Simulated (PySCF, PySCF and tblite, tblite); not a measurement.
# C5H7NS2: telling isomers apart by computed NMR, part 2 of 4

PySCF and tblite. Atoms count from 0. Earlier steps stand in the parts before.

## 7. Averages, isomer B: properties at PBE0/pcSseg-1

The job: settings as JSON, then the geometry in Å.

```
{"job": {"study": "conf", "smiles": "CSc1nscc1C", "search": {"seed": 5012, "n_embed": 60, "ff_keep": 14, "window": 2.5, "nmax": 4, "temps": [250, 298.15, 350], "t_ref": 298.15, "order": 0.002}, "level": {"nmr": {"xc": "PBE0", "basis": "pcSseg-1"}}, "kind": "conf"}, "charge": 0, "multiplicity": 1}
C      2.865264    -0.216600     0.251792
S      1.263614    -1.042521     0.432992
C      0.205905     0.246529    -0.073914
N      0.687896     1.405067    -0.440728
S     -0.519327     2.427236    -0.865179
C     -1.754909     1.275172    -0.546952
C     -1.213668     0.103985    -0.112691
C     -1.934858    -1.139711     0.268557
H      2.886587     0.655605     0.897136
H      3.622760    -0.935898     0.545697
H      2.992993     0.080970    -0.783977
H     -2.785426     1.525119    -0.695939
H     -3.008366    -1.009013     0.162311
H     -1.704144    -1.401612     1.300399
H     -1.608734    -1.966340    -0.361416
```

The program printed:

```text
conformer  sym    E(xTB)   E(DFT)   G(298.15 K)  weight  dipole/D
    1     Cs      0.000    0.000    0.000   1.0000    1.263

mean shielding (ppm) by class
class atoms           250 K   298.15 K      350 K
  0 C  0            166.861    166.861    166.861
  1 S  1             473.44     473.44     473.44
  2 C  2             17.746     17.746     17.746
  3 N  3            -41.458    -41.458    -41.458
  4 S  4             117.53     117.53     117.53
  5 C  5             33.404     33.404     33.404
  6 C  6             52.337     52.337     52.337
  7 C  7            173.122    173.122    173.122
  8 H  8,9,10        29.036     29.036     29.036
  9 H  11            23.715     23.715     23.715
 10 H  12,13,14      29.321     29.321     29.321
```

The search (ETKDG and KDG, MMFF94s, GFN2-xTB) embedded 60 structures, kept 1 distinct ones after the force field and 1 after xTB; 1 was carried on (window 2.5 kcal/mol at the search's own energies). Energies: PBE0/pcSseg-1 with D3(BJ).

The conformers at 298 K:

| no. | group | mirror pair | ΔE xTB | ΔE DFT | ΔG | weight (%) | μ (D) | C0–S1–C2–N3 (°) | A, B, C (GHz) |
| --- | --- | --- | --- | --- | --- | --- | --- | --- | --- |
| 1 | Cs | no | 0.00 | 0.00 | 0.00 | 100.0 | 1.26 | 0 | 2.26, 1.25, 0.81 |

Energies in kcal/mol. ΔG holds xTB vibrations and rotation, symmetry numbers and mirror pairs.

Shifts against references run at the same level (13C TMS 186.9, 33S CS2 504, 15N NH3 267.7, 1H TMS 31.72 ppm of shielding), by class of atoms, at 298 K:

| atoms | environment | average |
| --- | --- | --- |
| C2 | aromatic carbon bearing sulfur | 169.2 |
| C5 | aromatic CH next to the ring sulfur | 153.5 |
| C6 | substituted aromatic carbon | 134.6 |
| C0 | methyl carbon bonded to S | 20.1 |
| C7 | methyl carbon on an aromatic ring | 13.8 |
| H11 | hydrogen on an aromatic CH next to the ring sulfur | 8.00 |
| H8, H9, H10 | hydrogen on a methyl carbon bonded to S | 2.68 |
| H12, H13, H14 | hydrogen on a methyl carbon on an aromatic ring | 2.40 |
| S4 | aromatic ring sulfur | 386 |
| S1 | sulfide sulfur | 30 |
| N3 | pyridine-type nitrogen of an azole | 309.2 |

Effective distances for nuclear Overhauser effects, ⟨r⁻⁶⟩^(−1/6) over all pairs of two classes (Å): H11···H12 3.09.

## 8. GFN2-xTB relaxation, isomer C, conformer 1

The job: settings as JSON, then the geometry in Å.

```
{"job": {"xc": "GFN2-xTB", "basis": "xTB", "kind": "relax"}, "charge": 0, "multiplicity": 1}
C      2.270400    -0.761000    -0.212800
S      1.008200    -0.209500    -1.424800
C     -0.435800    -0.500900    -0.441000
C     -0.984700    -1.730200    -0.211300
S     -2.353600    -1.556500     0.799200
N     -2.209400     0.070400     0.898500
C     -1.186200     0.513600     0.219600
C     -0.863000     1.963700     0.172500
H      2.191900    -0.161700     0.697800
H      2.132600    -1.822700     0.007800
H      3.234400    -0.599100    -0.683300
H     -0.663600    -2.687500    -0.569600
H     -0.791500     2.295700    -0.875100
H      0.111600     2.144500     0.653800
H     -1.643000     2.527300     0.695000
```

The program printed:

```text
step      E/eV     max force
  0    -644.16104    0.408
  1    -644.16827    0.187
  2    -644.17101    0.120
  3    -644.17131    0.065
  4    -644.17145    0.023
  5    -644.17148    0.016
  6    -644.17152    0.014
  7    -644.17153    0.013
  8    -644.17155    0.010
  9    -644.17157    0.011
 10    -644.17159    0.010
 11    -644.17160    0.009
 12    -644.17162    0.010
 13    -644.17163    0.010
 14    -644.17164    0.010
 15    -644.17166    0.011
 16    -644.17167    0.014
 17    -644.17169    0.016
 18    -644.17171    0.017
 19    -644.17173    0.015
 20    -644.17175    0.013
 21    -644.17178    0.012
 22    -644.17180    0.015
 23    -644.17183    0.020
 24    -644.17188    0.023
 25    -644.17193    0.025
 26    -644.17199    0.026
 27    -644.17206    0.028
 28    -644.17213    0.027
 29    -644.17219    0.022
 30    -644.17227    0.024
 31    -644.17238    0.027
 32    -644.17258    0.043
 33    -644.17289    0.060
 34    -644.17332    0.076
 35    -644.17411    0.080
 36    -644.17554    0.108
 37    -644.17721    0.132
 38    -644.17945    0.120
 39    -644.15504    0.793
 40    -644.18208    0.127
 41    -644.18345    0.104
 42    -644.18621    0.432
 43    -644.18972    0.106
 44    -644.19147    0.132
 45    -644.19026    0.425
 46    -644.19556    0.089
 47    -644.19691    0.072
 48    -644.19865    0.167
 49    -644.19976    0.080
 50    -644.20078    0.063
 51    -644.20412    0.090
 52    -644.20546    0.204
 53    -644.20802    0.097
 54    -644.20922    0.093
 55    -644.20830    0.396
 56    -644.21309    0.086
 57    -644.21441    0.085
 58    -644.21655    0.167
 59    -644.21764    0.087
 60    -644.21886    0.087
 61    -644.22217    0.088
 62    -644.22269    0.278
 63    -644.22594    0.145
 64    -644.22768    0.088
 65    -644.23018    0.211
 66    -644.23268    0.108
 67    -644.23604    0.151
 68    -644.23859    0.118
 69    -644.24066    0.195
 70    -644.24383    0.112
 71    -644.24515    0.083
 72    -644.24631    0.072
 73    -644.24679    0.055
 74    -644.24753    0.066
 75    -644.24841    0.080
 76    -644.24908    0.092
 77    -644.24973    0.071
 78    -644.25036    0.058
 79    -644.25108    0.059
 80    -644.25169    0.066
 81    -644.25220    0.058
 82    -644.25260    0.043
 83    -644.25290    0.036
 84    -644.25317    0.034
 85    -644.25345    0.032
 86    -644.25373    0.040
 87    -644.25399    0.039
 88    -644.25419    0.031
 89    -644.25432    0.028
 90    -644.25442    0.025
 91    -644.25453    0.032
 92    -644.25468    0.034
 93    -644.25487    0.044
 94    -644.25510    0.048
 95    -644.25535    0.044
 96    -644.25563    0.041
 97    -644.25588    0.035
 98    -644.25609    0.029
 99    -644.25628    0.032
100    -644.25646    0.033
101    -644.25660    0.033
102    -644.25668    0.023
103    -644.25674    0.021
104    -644.25681    0.024
105    -644.25691    0.022
106    -644.25701    0.023
107    -644.25709    0.027
108    -644.25718    0.035
109    -644.25732    0.037
110    -644.25762    0.053
111    -644.25800    0.057
112    -644.25830    0.044
113    -644.25852    0.038
114    -644.25871    0.032
115    -644.25886    0.032
116    -644.25898    0.024
117    -644.25904    0.018
118    -644.25908    0.013
119    -644.25910    0.012
120    -644.25913    0.013
121    -644.25918    0.012
122    -644.25922    0.019
123    -644.25928    0.021
124    -644.25936    0.023
125    -644.25950    0.032
126    -644.25974    0.048
127    -644.26011    0.057
128    -644.26056    0.047
129    -644.26095    0.052
130    -644.26117    0.033
131    -644.26083    0.132
132    -644.26151    0.033
133    -644.26165    0.025
134    -644.26198    0.041
135    -644.26207    0.031
136    -644.26231    0.022
137    -644.26240    0.021
138    -644.26250    0.024
139    -644.26256    0.029
140    -644.26260    0.028
141    -644.26265    0.017
142    -644.26267    0.007
143    -644.26268    0.008
144    -644.26270    0.007
145    -644.26270    0.008
146    -644.26271    0.009
147    -644.26272    0.007
148    -644.26273    0.006
149    -644.26274    0.005
150    -644.26274    0.006
151    -644.26275    0.004
152    -644.26275    0.003
```

The energy fell by 0.102 eV, and the atoms moved 0.78 Å (root mean square).

## 9. Shieldings, isomer C, conformer 1: PBE0/pcSseg-1

The job: settings as JSON, then the geometry in Å.

```
{"job": {"xc": "PBE0", "basis": "pcSseg-1", "kind": "nmr", "pop": false}, "charge": 0, "multiplicity": 1}
C      2.341753    -1.184199    -0.484963
S      1.388015     0.357414    -0.415520
C     -0.197421    -0.227475     0.049560
C     -0.589185    -1.512752     0.289357
S     -2.256324    -1.526501     0.711494
N     -2.416004     0.093055     0.573888
C     -1.297945     0.667007     0.229170
C     -1.207875     2.138345     0.044736
H      2.350292    -1.654164     0.494224
H      1.914540    -1.845718    -1.232985
H      3.350024    -0.902000    -0.770926
H     -0.032414    -2.425111     0.248460
H     -0.894486     2.363893    -0.973750
H     -0.461074     2.550377     0.722136
H     -2.173328     2.593989     0.241487
```

The program printed:

```text
coarse grid: 14080 points
cycle   1  E = -1045.1437718772  dE =  1.351e+00  |g| = 3.576e-01  |ddm| = 3.962e+00
cycle   2  E = -1045.1317573983  dE =  1.201e-02  |g| = 4.329e-01  |ddm| = 8.786e-01
cycle   3  E = -1045.1729690351  dE = -4.121e-02  |g| = 1.254e-01  |ddm| = 5.365e-01
cycle   4  E = -1045.1761623694  dE = -3.193e-03  |g| = 4.369e-02  |ddm| = 1.366e-01
cycle   5  E = -1045.1766125691  dE = -4.502e-04  |g| = 1.202e-02  |ddm| = 5.940e-02
cycle   6  E = -1045.1766475140  dE = -3.494e-05  |g| = 4.467e-03  |ddm| = 1.889e-02
cycle   7  E = -1045.1766518710  dE = -4.357e-06  |g| = 1.534e-03  |ddm| = 5.637e-03
final grid: 128128 points
cycle   8  E = -1045.2274283724  dE = -2.991e-05  |g| = 1.069e-02  |ddm| = 3.825e-02
cycle   9  E = -1045.2274052052  dE =  2.317e-05  |g| = 1.450e-02  |ddm| = 2.283e-02
cycle  10  E = -1045.2274551234  dE = -4.992e-05  |g| = 1.231e-03  |ddm| = 1.459e-02
cycle  11  E = -1045.2274554471  dE = -3.238e-07  |g| = 3.596e-04  |ddm| = 1.352e-03
cycle  12  E = -1045.2274554703  dE = -2.315e-08  |g| = 1.729e-04  |ddm| = 5.330e-04
cycle  13  E = -1045.2274554775  dE = -7.221e-09  |g| = 4.371e-05  |ddm| = 2.001e-04
cycle  14  E = -1045.2274554779  dE = -4.547e-10  |g| = 1.247e-05  |ddm| = 5.506e-05
converged SCF energy = -1045.2274554779

GIAO shielding tensors (ppm)
atom      isotropic    diamagn.    paramagn.     s11        s22        s33       span
  0 C      166.168     252.476     -86.308    152.812    161.412    184.280     31.468
  1 S      510.112    1058.045    -547.934    325.159    478.182    726.995    401.836
  2 C       48.110     263.649    -215.539    -16.616     38.615    122.330    138.946
  3 C       44.165     257.424    -213.260    -44.670     37.109    140.054    184.724
  4 S      121.931    1057.587    -935.656    -70.569    207.504    228.857    299.426
  5 N      -66.651     329.237    -395.888   -299.696   -108.480    208.224    507.920
  6 C       21.936     255.124    -233.188    -48.116      4.669    109.254    157.371
  7 C      167.469     247.186     -79.717    153.023    159.789    189.597     36.574
  8 H       29.191      31.168      -1.978     24.684     26.681     36.207     11.524
  9 H       29.191      31.124      -1.933     24.681     26.685     36.207     11.526
 10 H       29.267      28.914       0.353     23.677     26.515     37.608     13.931
 11 H       24.370      33.803      -9.433     21.328     23.002     28.781      7.453
 12 H       29.318      29.008       0.309     24.529     28.940     34.484      9.956
 13 H       29.317      29.060       0.256     24.514     28.971     34.465      9.951
 14 H       28.722      26.948       1.774     23.232     27.818     35.117     11.885
```

It took 23 s on 1 thread of Arm Neoverse V1, shared host.

This run: HOMO -6.31 eV, LUMO -0.73 eV; dipole 3.08 D.

## 10. Averages, isomer C: properties at PBE0/pcSseg-1

The job: settings as JSON, then the geometry in Å.

```
{"job": {"study": "conf", "smiles": "CSc1csnc1C", "search": {"seed": 5012, "n_embed": 60, "ff_keep": 14, "window": 2.5, "nmax": 4, "temps": [250, 298.15, 350], "t_ref": 298.15, "order": 0.002}, "level": {"nmr": {"xc": "PBE0", "basis": "pcSseg-1"}}, "kind": "conf"}, "charge": 0, "multiplicity": 1}
C      2.341753    -1.184199    -0.484963
S      1.388015     0.357414    -0.415520
C     -0.197421    -0.227475     0.049560
C     -0.589185    -1.512752     0.289357
S     -2.256324    -1.526501     0.711494
N     -2.416004     0.093055     0.573888
C     -1.297945     0.667007     0.229170
C     -1.207875     2.138345     0.044736
H      2.350292    -1.654164     0.494224
H      1.914540    -1.845718    -1.232985
H      3.350024    -0.902000    -0.770926
H     -0.032414    -2.425111     0.248460
H     -0.894486     2.363893    -0.973750
H     -0.461074     2.550377     0.722136
H     -2.173328     2.593989     0.241487
```

The program printed:

```text
conformer  sym    E(xTB)   E(DFT)   G(298.15 K)  weight  dipole/D
    1     Cs      0.000    0.000    0.000   1.0000    3.077

mean shielding (ppm) by class
class atoms           250 K   298.15 K      350 K
  0 C  0            166.168    166.168    166.168
  1 S  1            510.112    510.112    510.112
  2 C  2              48.11      48.11      48.11
  3 C  3             44.164     44.164     44.164
  4 S  4             121.93     121.93     121.93
  5 N  5            -66.651    -66.651    -66.651
  6 C  6             21.936     21.936     21.936
  7 C  7            167.469    167.469    167.469
  8 H  8,9,10        29.216     29.216     29.216
  9 H  11             24.37      24.37      24.37
 10 H  12,13,14      29.119     29.119     29.119
```

The search (ETKDG and KDG, MMFF94s, GFN2-xTB) embedded 60 structures, kept 1 distinct ones after the force field and 1 after xTB; 1 was carried on (window 2.5 kcal/mol at the search's own energies). Energies: PBE0/pcSseg-1 with D3(BJ).

Conformer by conformer (298 K):

| no. | group | mirror pair | ΔE xTB | ΔE DFT | ΔG | weight (%) | μ (D) | C0–S1–C2–C3 (°) | A, B, C (GHz) |
| --- | --- | --- | --- | --- | --- | --- | --- | --- | --- |
| 1 | Cs | no | 0.00 | 0.00 | 0.00 | 100.0 | 3.08 | 0 | 2.43, 1.14, 0.79 |

Energies in kcal/mol. ΔG holds xTB vibrations and rotation, symmetry numbers and mirror pairs.

Shifts against references run at the same level (13C TMS 186.9, 33S CS2 504, 15N NH3 267.7, 1H TMS 31.72 ppm of shielding), by class of atoms, at 298 K:

| atoms | environment | average |
| --- | --- | --- |
| C6 | substituted aromatic carbon next to a ring nitrogen | 165.0 |
| C3 | aromatic CH next to the ring sulfur | 142.8 |
| C2 | aromatic carbon bearing sulfur | 138.8 |
| C0 | methyl carbon bonded to S | 20.8 |
| C7 | methyl carbon on an aromatic ring | 19.5 |
| H11 | hydrogen on an aromatic CH next to the ring sulfur | 7.35 |
| H12, H13, H14 | hydrogen on a methyl carbon on an aromatic ring | 2.60 |
| H8, H9, H10 | hydrogen on a methyl carbon bonded to S | 2.50 |
| S4 | aromatic ring sulfur | 382 |
| S1 | sulfide sulfur | -6 |
| N5 | pyridine-type nitrogen of an azole | 334.4 |

Effective distances for nuclear Overhauser effects, ⟨r⁻⁶⟩^(−1/6) over all pairs of two classes (Å): H8···H11 2.67.

(Continued in part 3 of 4.)
